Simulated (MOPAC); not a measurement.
**C2H6AlCl (dimethylaluminum chloride): AM1**

What is the vertical ionisation energy of C2H6AlCl (dimethylaluminum chloride) at AM1? 

Program for the calculation: MOPAC 23.2.5.

11 further runs of the same task are left out: 11 set aside as unsound or not needed.

### Step 1. The system as given

The species is C2H6AlCl (10 atoms), meant as a singlet with charge 0. As SMILES, `[CH3][Al]([CH3])[Cl]`. The shape was relaxed beforehand at AM1.

Bond lengths: C1–Al2 1.777 Å, Al2–C3 1.777 Å, Al2–Cl4 1.879 Å, C1–H5 1.116 Å, C1–H6 1.120 Å, C1–H7 1.120 Å, C3–H8 1.120 Å, C3–H9 1.117 Å, C3–H10 1.119 Å. Some angles: C1–Al2–C3 121.7°, C1–Al2–Cl4 119.3°, C3–Al2–Cl4 119.0°, Al2–C1–H5 113.5°, Al2–C1–H6 110.8°, Al2–C1–H7 111.0°, Al2–C3–H8 111.3°, Al2–C3–H9 112.4°, Al2–C3–H10 111.6°, H5–C1–H6 107.2°.

### Step 2. The harmonic vibrations at AM1

Contents of run.mop:

```
FORCE THERMO(298,398,100) AM1 AUX(PRECISION=9) THREADS=1
job C2H6AlCl

C     -0.482922 +1     1.183985 +1    -0.903039 +1
Al    -0.273124 +1    -0.489533 +1    -0.343350 +1
C      0.651687 +1    -0.873725 +1     1.125069 +1
Cl    -1.051438 +1    -1.891638 +1    -1.322491 +1
H     -1.048194 +1     1.264988 +1    -1.862043 +1
H     -1.034416 +1     1.791999 +1    -0.140404 +1
H      0.507835 +1     1.683139 +1    -1.057387 +1
H      0.003423 +1    -1.356335 +1     1.900359 +1
H      1.106171 +1     0.033673 +1     1.591708 +1
H      1.484297 +1    -1.591107 +1     0.912678 +1
```

Command:

```console
$ mopac run.mop
```

run.out:

```text
MOPAC v23.2.5
AM1 CALCULATION RESULTS
[...]
           Empirical Formula: C2 H6 Al Cl  =    10 atoms
      MOLECULAR POINT GROUP   :   Cs
[...]
 DIPOLE           X         Y         Z       TOTAL
 POINT-CHG.    -0.421     0.817     0.009     0.919
 HYBRID        -0.097     0.231     0.008     0.250
 SUM           -0.517     1.048     0.017     1.169
          GRADIENT NORM =   0.15876
[...]
          ZERO POINT ENERGY      47.293 KCAL/MOL
[...]
 FREQUENCY           129.64         Al 2 -- C  3         +24.5% (475.5%)      0.4%
[...]
 FREQUENCY           131.65         C  3 -- H  9         +22.6% (305.9%)      0.0%
[...]
 FREQUENCY          3045.96         C  1 -- H  5         +40.3% ( 65.0%)     97.9%
[...]
 FREQUENCY          3050.53         C  3 -- H  9         +49.2% ( 72.0%)     98.4%
[...]
 FREQUENCY          3138.70         C  1 -- H  5         +60.9% ( 75.5%)     98.8%
[...]
 FREQUENCY          3140.81         C  3 -- H  9         +51.0% ( 68.9%)     98.2%
[...]
   TEMP. (K)   PARTITION FUNCTION   H.O.F.    ENTHALPY  HEAT CAPACITY ENTROPY
                                   KCAL/MOL   CAL/MOLE    CAL/K/MOL  CAL/K/MOL
 298.00  VIB.     0.2205D+02                  2303.0623    14.8683    13.8753
         ROT.     0.1215D+06                   888.2803     2.9808    26.2461
         INT.     0.2679D+07                  3191.3426    17.8491    40.1214
         TRA.     0.8601D+27                  1480.4672     4.9680    39.4835
         TOT.                      -66.701    4671.8098    22.8171    79.6049
 298.00  VIB.     0.2205D+02                  2303.0623    14.8683    13.8753
         ROT.     0.1215D+06                   888.2803     2.9808    26.2461
[...]
           FORCE CONSTANT IN CARTESIAN COORDINATES (Millidynes/A)
    ATOM   CHEMICAL       X               Y               Z
   NUMBER   SYMBOL  FORCE CONSTANT  FORCE CONSTANT  FORCE CONSTANT
      1       C        6.327109        7.269525        6.821170
      2      Al        6.239177        5.895364        1.349831
      3       C        6.898112        6.679459        6.835990
      4      Cl        1.033073        2.810473        0.067105
      5       H        1.417894        4.599768        0.658650
      6       H        1.178824        1.624579        3.582213
      7       H        1.173303        1.612734        3.599578
      8       H        2.242372        0.622310        3.598832
      9       H        2.241750        3.752372        0.656773
     10       H        2.250886        0.619814        3.592814
[...]
 * JOB ENDED NORMALLY *
[...]
```

It took 0.12 s on 1 thread of Arm Neoverse N1, shared host.

### Step 3. The doublet cation: the energy at AM1

Contents of job.mop:

```
AM1 DISP UHF CHARGE=1 1SCF THREADS=1 AUX(PRECISION=6)
C2H6AlCl, AM1

C     -0.482922 1     1.183985 1    -0.903039 1
Al    -0.273124 1    -0.489533 1    -0.343350 1
C      0.651687 1    -0.873725 1     1.125069 1
Cl    -1.051438 1    -1.891638 1    -1.322491 1
H     -1.048194 1     1.264988 1    -1.862043 1
H     -1.034416 1     1.791999 1    -0.140404 1
H      0.507835 1     1.683139 1    -1.057387 1
H      0.003423 1    -1.356335 1     1.900359 1
H      1.106171 1     0.033673 1     1.591708 1
H      1.484297 1    -1.591107 1     0.912678 1
```

Command:

```console
$ mopac job.mop
```

job.out:

```text
MOPAC v23.2.5
AM1 CALCULATION RESULTS
[...]
           Empirical Formula: C2 H6 Al Cl  =    10 atoms
      MOLECULAR POINT GROUP   :   Cs
[...]
     SCF FIELD WAS ACHIEVED
[...]
                              SUM =        166.51218 KCAL/MOL = FINAL HEAT OF FORMATION
          TOTAL ENERGY            =       -754.49001 EV
          ELECTRONIC ENERGY       =      -2012.53256 EV
          CORE-CORE REPULSION     =       1258.04256 EV
          COSMO AREA              =        123.35 SQUARE ANGSTROMS
          COSMO VOLUME            =        113.03 CUBIC ANGSTROMS
          IONIZATION POTENTIAL    =         16.643633 EV
          ALPHA SOMO LUMO (EV)    =        -16.796 -5.862
          BETA  SOMO LUMO (EV)    =        -16.644 -9.811
          NO. OF ALPHA ELECTRONS  =         12
          NO. OF BETA  ELECTRONS  =         11
          MOLECULAR WEIGHT        =         92.5039         POINT GROUP:  Cs
[...]
                             CARTESIAN COORDINATES
   1    C       -0.482922000     1.183985000    -0.903039000
   2   Al       -0.273124000    -0.489533000    -0.343350000
   3    C        0.651687000    -0.873725000     1.125069000
   4   Cl       -1.051438000    -1.891638000    -1.322491000
   5    H       -1.048194000     1.264988000    -1.862043000
   6    H       -1.034416000     1.791999000    -0.140404000
   7    H        0.507835000     1.683139000    -1.057387000
   8    H        0.003423000    -1.356335000     1.900359000
   9    H        1.106171000     0.033673000     1.591708000
  10    H        1.484297000    -1.591107000     0.912678000
           Empirical Formula: C2 H6 Al Cl  =    10 atoms
[...]
              NET ATOMIC CHARGES AND DIPOLE CONTRIBUTIONS
  ATOM NO.   TYPE          CHARGE      No. of ELECS.   s-Pop       p-Pop
    1          C          -0.347823        4.3478     1.26580     3.08202
    2         Al           0.702312        2.2977     0.95699     1.34070
    3          C          -0.351858        4.3519     1.26510     3.08675
    4         Cl          -0.000446        7.0004     1.96743     5.03302
    5          H           0.178164        0.8218     0.82184
    6          H           0.161649        0.8384     0.83835
    7          H           0.160007        0.8400     0.83999
    8          H           0.174378        0.8256     0.82562
    9          H           0.148360        0.8516     0.85164
   10          H           0.175257        0.8247     0.82474
 DIPOLE           X         Y         Z       TOTAL
 POINT-CHG.     1.677     3.046     2.138     4.082
 HYBRID         0.025     0.036     0.043     0.061
 SUM            1.701     3.083     2.180     4.142
[...]
                    (S**2)  =    0.784566
[...]
 * JOB ENDED NORMALLY *
[...]
```

Wall time 0.04 s (1 thread of Arm Neoverse N1, shared host).

### Step 4. What came out

Level: AM1.

```
                                          quantity           value
                     run 2, AM1: heat of formation  -66.7 kcal/mol
            run 2, AM1: lowest harmonic wavenumber        130 cm⁻¹
           run 2, AM1: highest harmonic wavenumber       3141 cm⁻¹
                     run 2, AM1: zero-point energy    197.9 kJ/mol
                      doublet cation: total energy    -27.72700 Eh
        doublet cation: HOMO energy (over α and β)       -16.64 eV
        doublet cation: LUMO energy (over α and β)        -9.81 eV
                 doublet cation: heat of formation  166.5 kcal/mol
                              doublet cation: ⟨S²⟩           0.785
vertical ionisation energy (to the doublet cation)       10.113 eV
```

**Reading.** Removing an electron at fixed nuclei costs 10.11 eV (976 kJ/mol). All 24 modes (run 2, AM1) are real, so the shape is a minimum at this level.
